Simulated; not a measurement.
# ScRu3 (element-swapped structure): how the settings move a single-point run, part 2 of 2

Question: which choices in the input matter for ScRu3 (element-swapped structure)?

Reference level DFT PBE, plane waves, PAW, scalar-relativistic, no spin polarisation. Earlier steps stand in the parts before.

## 4. Changing settings: xc pbesol

Input file input.yaml:

```yaml
crystal:
  lattice:
    - [3.97439, 0.0, 0.0]
    - [0.0, 3.97439, 0.0]
    - [0.0, 0.0, 3.97439]
  atoms:
    - { symbol: Ru, position: [0.0, 0.5, 0.5] }
    - { symbol: Ru, position: [0.5, 0.0, 0.5] }
    - { symbol: Ru, position: [0.5, 0.5, 0.0] }
    - { symbol: Sc, position: [0.0, 0.0, 0.0] }
  symmetry: { tolerance: 0.0003 }
kpoints:
  mp_grid: { grid: [5, 5, 5], shift: [0, 0, 0] }
magnetization:
  spin_polarized: false
scf:
  occupations: { method: fermi_dirac }
hamiltonian:
  pseudopotentials: { kind: paw }
  xc: pbesol
basis:
  ecutwfc: 420
output:
  forces: true
  stress: true
  eigenvalues: true
```

On the command line:

```bash
dft run input.yaml --threads 1 --pin off --max-ram 2560MiB --backend cpu --events-out ev --progress --plain --runs-dir out
```

Log:

```text
Warning: RAYON_NUM_THREADS=1 ignored (pool sized by the plan → 1); use --threads N
Engine: dft, x86_64-unknown-linux-gnu
Pseudopotentials: kind: paw
Pseudopotential: Ru, paw, valence charge 16, recommended cutoff 420 eV (normal), Ru.paw
Pseudopotential: Sc, paw, valence charge 11, recommended cutoff 420 eV (normal), Sc.paw
Functional definition: PBEsol
  exchange = pbesol_x
  correlation = pbesol_c
Crystal: 4 atoms, lattice volume = 62.779 Å³
Basis set: ecut = 420 eV, 1237 PW (Γ), exchange–correlation on 54×54×54 points (8 copies of the dense FFT grid, shifted against one another)
Bands: 36, of which v1, the nominal top of the filled ones, is band 30 counted from 1 (29 counted from 0)
Symmetry: 48 space group operations
Space group: Pm-3m (ITA 221), of the structure as read, at distance tolerance 1.2e-3 Å
k-points: 10 of 125
Non-local potential: Ru, projectors of the file, l = 0: 3, l = 1: 2, l = 2: 2, l = 3: 1
Non-local potential: Sc, projectors of the file, l = 0: 3, l = 1: 2, l = 2: 3, l = 3: 1
PAW form: soft (Blöchl's): semilocal exchange-correlation on the pseudo side does not see the compensation charge
PAW frozen core: Ru, regenerated for the run's functional, and the local potential with it (the file was generated under x = pbe(κ = 0.804, μ = 0.2195149727645171), c = pbe(β = 0.06672455060314922))
PAW frozen core: Sc, regenerated for the run's functional, and the local potential with it (the file was generated under x = pbe(κ = 0.804, μ = 0.2195149727645171), c = pbe(β = 0.06672455060314922))
PAW one-centre angular grid: Ru, 590 points (default); XC on 64 Gauss nodes
PAW one-centre angular grid: Sc, 590 points (default); XC on 64 Gauss nodes
Initial density: superposition of atomic densities (neutral atoms: chi_scale 0, normalization atom), corrected by the library's trained network
Initial wavefunctions: pseudopotential atomic-orbital guess
Functional: x = pbesol(κ = 0.804, μ = 0.12345679012345678), c = pbesol(β = 0.046)
SCF iter   1: F=—  HF=-19560.756652 eV  |F-HF|=—  |Δ(HF+E_count)|=         —  Δρ=6.16e-3  dr2=1.67e-2  ethr=1.77e-3  ⟨swp⟩=3.8  Hψ=1081  notcnv=0
preconditioner: auto → Kerker (q_TF=auto, 2.700 Å⁻¹)  [metal: Δε(μ)=0.036 eV  Ē_g=8.691 eV  σ=0.100 eV  W_gap=0.09  n_scr=18 (ndim 8)  ℏωp=26.9 eV  f_vac=0.000  D(μ)=6.20/eV (n_scr^D=80)]
SCF iter   2: F=—  HF=-19560.755751 eV  |F-HF|=—  |Δ(HF+E_count)|=   9.01e-4  Δρ=2.71e-3  dr2=3.08e-3  ethr=2.83e-5  ⟨swp⟩=2.0  Hψ=682  notcnv=0
SCF iter   3: F=—  HF=-19560.754944 eV  |F-HF|=—  |Δ(HF+E_count)|=   8.06e-4  Δρ=5.87e-4  dr2=2.22e-4  ethr=5.22e-6  ⟨swp⟩=2.7  Hψ=656  notcnv=0
SCF iter   4: F=—  HF=-19560.754915 eV  |F-HF|=—  |Δ(HF+E_count)|=   2.91e-5  Δρ=1.07e-4  dr2=8.30e-6  ethr=3.76e-7  ⟨swp⟩=2.0  Hψ=451  notcnv=0
SCF iter   5: F=—  HF=-19560.754829 eV  |F-HF|=—  |Δ(HF+E_count)|=   8.61e-5  Δρ=2.98e-5  dr2=3.97e-7  ethr=1.41e-8  ⟨swp⟩=2.0  Hψ=509  notcnv=0
SCF iter   6: F=-19560.754829 eV  HF=-19560.754829 eV  |F-HF|=1.94e-8  |Δ(HF+E_count)|=   7.17e-8  Δρ=8.26e-6  dr2=3.47e-8  ethr=1.69e-10  ⟨swp⟩=4.7  Hψ=1378  notcnv=0
SCF 1 converged in 6 iterations: F = -19560.754829 eV  dr2 = 3.47e-8
SCF converged after 6 iterations
Free energy (F): -19560.754829 eV
Harris-Foulkes:  -19560.754829 eV  (|F-HF|=1.94e-8)
Internal energy: -19560.552365 eV  (E = F + TS)
E sigma→0 (E₀):  -19560.653597 eV
Entropy (-TS):   -0.202464 eV (-50.616 meV/atom)
Fermi energy:    18.185825 eV
--- Per-component energies (eV) ---
  E_band       = -436.056861
  E_kinetic    = 1802.715960
  E_local      = -5025.828063  (includes V_loc(G=0)·N_el)
  E_nonlocal   = 1121.053850
  E_hartree    = 1646.776415
  E_xc         = -669.775161
  E_vxc        = -841.946825  (∫ρ·V_xc dr)
  E_paw        = -11131.738546  (= ΣΔE_a)
  E_vpaw       = -785.591833  (= ΣTr[D̂ρ^β])
  E_aug_tail   = -0.000549  (compensation charges beyond the density's cutoff)
  E_ewald      = -7304.645185
  E_core_change = 0.888913  (= ΣΔE_core)
  E_smearing   = -0.202464  (= −TS)
  E_closure    = -0.000000  (closes the sum)
  Σ components = -19560.754829   (vs F -19560.754829, Δ=0.00e0)
--- Forces (eV/Å), atoms counted from 1 ---
  atom   1  Ru     0.00000000    -0.00000000     0.00000000
  atom   2  Ru     0.00000000    -0.00000000     0.00000000
  atom   3  Ru     0.00000000    -0.00000000    -0.00000000
  atom   4  Sc    -0.00000000    -0.00000000     0.00000000
  max |Σ_I F_I| component: 1.13e-28 eV/Å
--- Stress (GPa, compression-positive) ---
      -13.981651       0.000000       0.000000
        0.000000     -13.981651       0.000000
        0.000000       0.000000     -13.981651
  P = ⅓ Tr σ = -13.9817 GPa (-139.817 kbar)
--- Band table (eV; the first three rows and the last of 10) ---
  k-point 0: bands = ["-54.0025", "-53.9026", "-53.9026", "-29.8697", "-24.2220", "-24.2220", "-24.2220", "-23.8713", "-23.8713", "-23.8713", "-23.7628", "-23.7628", "-23.7628", "-8.6417", "-8.6417", "-8.6417", "11.5901", "13.3216", "13.7808", "13.7808", "14.0882", "14.0882", "14.0882", "17.1334", "17.1334", "17.1334", "18.8055", "18.8055", "19.8891", "20.3166", "20.3166", "20.3166", "21.9159", "21.9159", "21.9159", "22.5004"]
  k-point 1: bands = ["-53.9942", "-53.9110", "-53.9026", "-29.8710", "-24.1993", "-24.1993", "-24.1815", "-23.8796", "-23.8796", "-23.8738", "-23.8053", "-23.7777", "-23.7777", "-8.6621", "-8.6459", "-8.6459", "12.0762", "13.6315", "13.9996", "14.1710", "14.2711", "14.4047", "14.4047", "16.8348", "17.2687", "17.2687", "18.4015", "18.8427", "18.9207", "18.9207", "19.4680", "20.2030", "20.3178", "21.7578", "21.7578", "22.2276"]
  k-point 2: bands = ["-53.9746", "-53.9304", "-53.9025", "-29.8731", "-24.1548", "-24.1548", "-24.0808", "-23.9093", "-23.9045", "-23.9045", "-23.8778", "-23.7982", "-23.7982", "-8.6949", "-8.6527", "-8.6527", "13.2447", "14.2328", "14.3740", "14.6918", "15.0528", "15.3021", "15.3021", "16.2338", "16.7863", "16.7863", "17.5501", "17.9515", "17.9515", "17.9674", "18.3245", "19.0540", "20.3197", "20.9349", "20.9349", "21.7694"]
  k-point 9: bands = ["-53.9419", "-53.9323", "-53.9323", "-29.8676", "-24.3919", "-24.0943", "-24.0943", "-24.0943", "-23.8698", "-23.8698", "-23.7340", "-23.7340", "-23.7311", "-8.6713", "-8.6637", "-8.6637", "13.7749", "14.0459", "14.0459", "14.1293", "16.1466", "16.1466", "16.5197", "16.5295", "17.1141", "17.1141", "17.6426", "17.6426", "18.1772", "18.3775", "18.3775", "19.3427", "19.9320", "20.8557", "20.8557", "22.0559"]
```

It took 1.4 s on 1 thread of Intel Xeon Platinum 8375C at 2.90GHz (Ice Lake), shared host; peak memory 0.35 GiB.

A change of functional puts the total energy on another scale; the pressure goes from -6.6 to -14.0 GPa. At this fixed cell a lower pressure means that this functional prefers a smaller volume than the reference.

## 5. Changed: occupations.method gaussian, occupations.width 0.15

Input file input.yaml:

```yaml
crystal:
  lattice:
    - [3.97439, 0.0, 0.0]
    - [0.0, 3.97439, 0.0]
    - [0.0, 0.0, 3.97439]
  atoms:
    - { symbol: Ru, position: [0.0, 0.5, 0.5] }
    - { symbol: Ru, position: [0.5, 0.0, 0.5] }
    - { symbol: Ru, position: [0.5, 0.5, 0.0] }
    - { symbol: Sc, position: [0.0, 0.0, 0.0] }
  symmetry: { tolerance: 0.0003 }
kpoints:
  mp_grid: { grid: [5, 5, 5], shift: [0, 0, 0] }
magnetization:
  spin_polarized: false
scf:
  occupations: { method: gaussian, width: 0.15 }
hamiltonian:
  pseudopotentials: { kind: paw }
  xc: pbe
basis:
  ecutwfc: 420
output:
  forces: true
  stress: true
  eigenvalues: true
```

On the command line:

```bash
dft run input.yaml --threads 1 --pin off --max-ram 2560MiB --backend cpu --events-out ev --progress --plain --runs-dir out
```

Log:

```text
Warning: RAYON_NUM_THREADS=1 ignored (pool sized by the plan → 1); use --threads N
Engine: dft, x86_64-unknown-linux-gnu
Pseudopotentials: kind: paw
Pseudopotential: Ru, paw, valence charge 16, recommended cutoff 420 eV (normal), Ru.paw
Pseudopotential: Sc, paw, valence charge 11, recommended cutoff 420 eV (normal), Sc.paw
Functional definition: PBE
  parameter kappa = 0.804
  parameter beta = 0.06672455060314922
  exchange = pbe_x(kappa = kappa, mu = beta*pi^2/3)
  correlation = pbe_c(beta = beta)
Crystal: 4 atoms, lattice volume = 62.779 Å³
Basis set: ecut = 420 eV, 1237 PW (Γ), exchange–correlation on 54×54×54 points (8 copies of the dense FFT grid, shifted against one another)
Bands: 36, of which v1, the nominal top of the filled ones, is band 30 counted from 1 (29 counted from 0)
Symmetry: 48 space group operations
Space group: Pm-3m (ITA 221), of the structure as read, at distance tolerance 1.2e-3 Å
k-points: 10 of 125
Non-local potential: Ru, projectors of the file, l = 0: 3, l = 1: 2, l = 2: 2, l = 3: 1
Non-local potential: Sc, projectors of the file, l = 0: 3, l = 1: 2, l = 2: 3, l = 3: 1
PAW form: soft (Blöchl's): semilocal exchange-correlation on the pseudo side does not see the compensation charge
PAW one-centre angular grid: Ru, 590 points (default); XC on 64 Gauss nodes
PAW one-centre angular grid: Sc, 590 points (default); XC on 64 Gauss nodes
Initial density: superposition of atomic densities (neutral atoms: chi_scale 0, normalization atom), corrected by the library's trained network
Initial wavefunctions: pseudopotential atomic-orbital guess
Functional: x = pbe(κ = 0.804, μ = 0.2195149727645171), c = pbe(β = 0.06672455060314922)
SCF iter   1: F=—  HF=-19771.941441 eV  |F-HF|=—  |Δ(HF+E_count)|=         —  Δρ=7.38e-3  dr2=2.58e-2  ethr=1.77e-3  ⟨swp⟩=3.9  Hψ=1076  notcnv=0
preconditioner: auto → Kerker (q_TF=auto, 2.700 Å⁻¹)  [metal: Δε(μ)=0.051 eV  Ē_g=4.212 eV  σ=0.150 eV  W_gap=0.19  n_scr=18 (ndim 8)  ℏωp=24.4 eV  f_vac=0.000  D(μ)=6.37/eV (n_scr^D=80)]
SCF iter   2: F=—  HF=-19771.940417 eV  |F-HF|=—  |Δ(HF+E_count)|=   1.02e-3  Δρ=3.15e-3  dr2=5.41e-3  ethr=4.38e-5  ⟨swp⟩=2.3  Hψ=562  notcnv=0
SCF iter   3: F=—  HF=-19771.939946 eV  |F-HF|=—  |Δ(HF+E_count)|=   4.71e-4  Δρ=7.55e-4  dr2=3.71e-4  ethr=9.17e-6  ⟨swp⟩=2.0  Hψ=434  notcnv=0
SCF iter   4: F=—  HF=-19771.939910 eV  |F-HF|=—  |Δ(HF+E_count)|=   3.60e-5  Δρ=1.55e-4  dr2=1.37e-5  ethr=6.29e-7  ⟨swp⟩=2.5  Hψ=606  notcnv=0
SCF iter   5: F=—  HF=-19771.939860 eV  |F-HF|=—  |Δ(HF+E_count)|=   5.00e-5  Δρ=4.23e-5  dr2=1.18e-6  ethr=2.32e-8  ⟨swp⟩=2.0  Hψ=464  notcnv=0
SCF iter   6: F=-19771.939860 eV  HF=-19771.939860 eV  |F-HF|=5.64e-9  |Δ(HF+E_count)|=   1.39e-7  Δρ=9.78e-6  dr2=2.55e-8  ethr=1.69e-10  ⟨swp⟩=5.2  Hψ=1466  notcnv=0
SCF 1 converged in 6 iterations: F = -19771.939860 eV  dr2 = 2.55e-8
SCF converged after 6 iterations
Free energy (F): -19771.939860 eV
Harris-Foulkes:  -19771.939860 eV  (|F-HF|=5.64e-9)
Internal energy: -19771.865467 eV  (E = F + TS)
E sigma→0 (E₀):  -19771.902663 eV
Entropy (-TS):   -0.074393 eV (-18.598 meV/atom)
Fermi energy:    18.337004 eV
--- Per-component energies (eV) ---
  E_band       = -429.282076
  E_kinetic    = 1805.014220
  E_local      = -5025.689279  (includes V_loc(G=0)·N_el)
  E_nonlocal   = 1114.843313
  E_hartree    = 1652.789757
  E_xc         = -674.940619
  E_vxc        = -845.303842  (∫ρ·V_xc dr)
  E_paw        = -11339.237177  (= ΣΔE_a)
  E_vpaw       = -783.724417  (= ΣTr[D̂ρ^β])
  E_aug_tail   = -0.000497  (compensation charges beyond the density's cutoff)
  E_ewald      = -7304.645185
  E_smearing   = -0.074393  (= −TS)
  E_closure    = 0.000000  (closes the sum)
  Σ components = -19771.939860   (vs F -19771.939860, Δ=0.00e0)
--- Forces (eV/Å), atoms counted from 1 ---
  atom   1  Ru     0.00000000    -0.00000000    -0.00000000
  atom   2  Ru     0.00000000    -0.00000000    -0.00000000
  atom   3  Ru     0.00000000    -0.00000000    -0.00000000
  atom   4  Sc    -0.00000000    -0.00000000     0.00000000
  max |Σ_I F_I| component: 1.22e-28 eV/Å
--- Stress (GPa, compression-positive) ---
       -6.802534       0.000000       0.000000
       -0.000000      -6.802534       0.000000
        0.000000       0.000000      -6.802534
  P = ⅓ Tr σ = -6.8025 GPa (-68.025 kbar)
--- Band table (eV; the first three rows and the last of 10) ---
  k-point 0: bands = ["-53.9089", "-53.8096", "-53.8096", "-29.9750", "-24.1151", "-24.1151", "-24.1151", "-23.7557", "-23.7557", "-23.7557", "-23.6548", "-23.6548", "-23.6548", "-8.6485", "-8.6485", "-8.6485", "11.7978", "13.4884", "13.9622", "13.9622", "14.2568", "14.2568", "14.2568", "17.2873", "17.2873", "17.2873", "18.9483", "18.9483", "20.0483", "20.4594", "20.4594", "20.4594", "22.1143", "22.1143", "22.1143", "22.6291"]
  k-point 1: bands = ["-53.9006", "-53.8179", "-53.8096", "-29.9762", "-24.0929", "-24.0929", "-24.0754", "-23.7640", "-23.7640", "-23.7582", "-23.6967", "-23.6692", "-23.6692", "-8.6683", "-8.6526", "-8.6526", "12.2829", "13.7980", "14.1802", "14.3515", "14.4394", "14.5725", "14.5725", "16.9901", "17.4217", "17.4217", "18.5477", "18.9846", "19.0802", "19.0802", "19.6298", "20.3950", "20.4605", "21.9042", "21.9042", "22.3600"]
  k-point 2: bands = ["-53.8812", "-53.8373", "-53.8095", "-29.9781", "-24.0496", "-24.0496", "-23.9783", "-23.7972", "-23.7888", "-23.7888", "-23.7621", "-23.6886", "-23.6886", "-8.7000", "-8.6592", "-8.6592", "13.4458", "14.4111", "14.5479", "14.8597", "15.2311", "15.4671", "15.4671", "16.3911", "16.9490", "16.9490", "17.7108", "18.1044", "18.1044", "18.1451", "18.4859", "19.2001", "20.4624", "21.0791", "21.0791", "21.9108"]
  k-point 9: bands = ["-53.8486", "-53.8391", "-53.8391", "-29.9730", "-24.2906", "-23.9777", "-23.9775", "-23.9775", "-23.7716", "-23.7716", "-23.6194", "-23.6194", "-23.6163", "-8.6771", "-8.6698", "-8.6698", "13.9600", "14.2289", "14.2289", "14.2979", "16.3166", "16.3166", "16.6747", "16.6982", "17.2657", "17.2657", "17.7934", "17.7934", "18.3634", "18.5451", "18.5451", "19.5240", "20.0825", "21.0180", "21.0180", "22.1889"]
```

Wall time 1.3 s (1 thread of Intel Xeon Platinum 8375C at 2.90GHz (Ice Lake), shared host); peak memory 0.38 GiB.

Changing the smearing moves the energy by +1.0 meV/atom (σ→0 values).

## 6. Comparison

The summary covers parts 1 to 2.

```tsv
run	ending	energy change	pressure (GPa)	gap (eV)	force (eV/Å)	cycles	time
reference	converged	0	-6.6	0.00	0.00	6	1.3 s
1: mixing.algorithm broyden, mixing.beta 0.1, ecutrho_ratio 9	converged	0.0 meV/atom	-6.6	0.00	0.00	9	1.9 s
2: xc pbesol	converged	not comparable	-14.0	0.00	0.00	6	1.4 s
3: occupations.method gaussian, occupations.width 0.15	converged	+1.0 meV/atom (σ→0)	-6.8	0.00	0.00	6	1.3 s
```

Residual by cycle in the longest SCF loop of each run; runs are numbered as in the table. The quantity is the density residual dr2, in eV.

```tsv
cycle	reference	run 1	run 2	run 3
1	0.0224	0.0224	0.0167	0.0258
2	0.00507	0.015	0.00308	0.00541
3	2.9e-4	0.00142	2.2e-4	3.7e-4
4	1.2e-5	9.8e-4	8.3e-6	1.4e-5
5	1.0e-6	1.7e-4	4.0e-7	1.2e-6
6	1.8e-8	1.3e-4	3.5e-8	2.6e-8
7	-	4.8e-6	-	-
8	-	3.0e-6	-	-
9	-	8.3e-8	-	-
```

What this shows: The pressure spans -14.0 to -6.6 GPa over the reference and the converged variants.

The reference is no final answer either: it is run without spin, though an odd electron count or open d shells could carry moments; its mesh is coarse for a cell with so small a gap or none; the structure is made up and not relaxed.
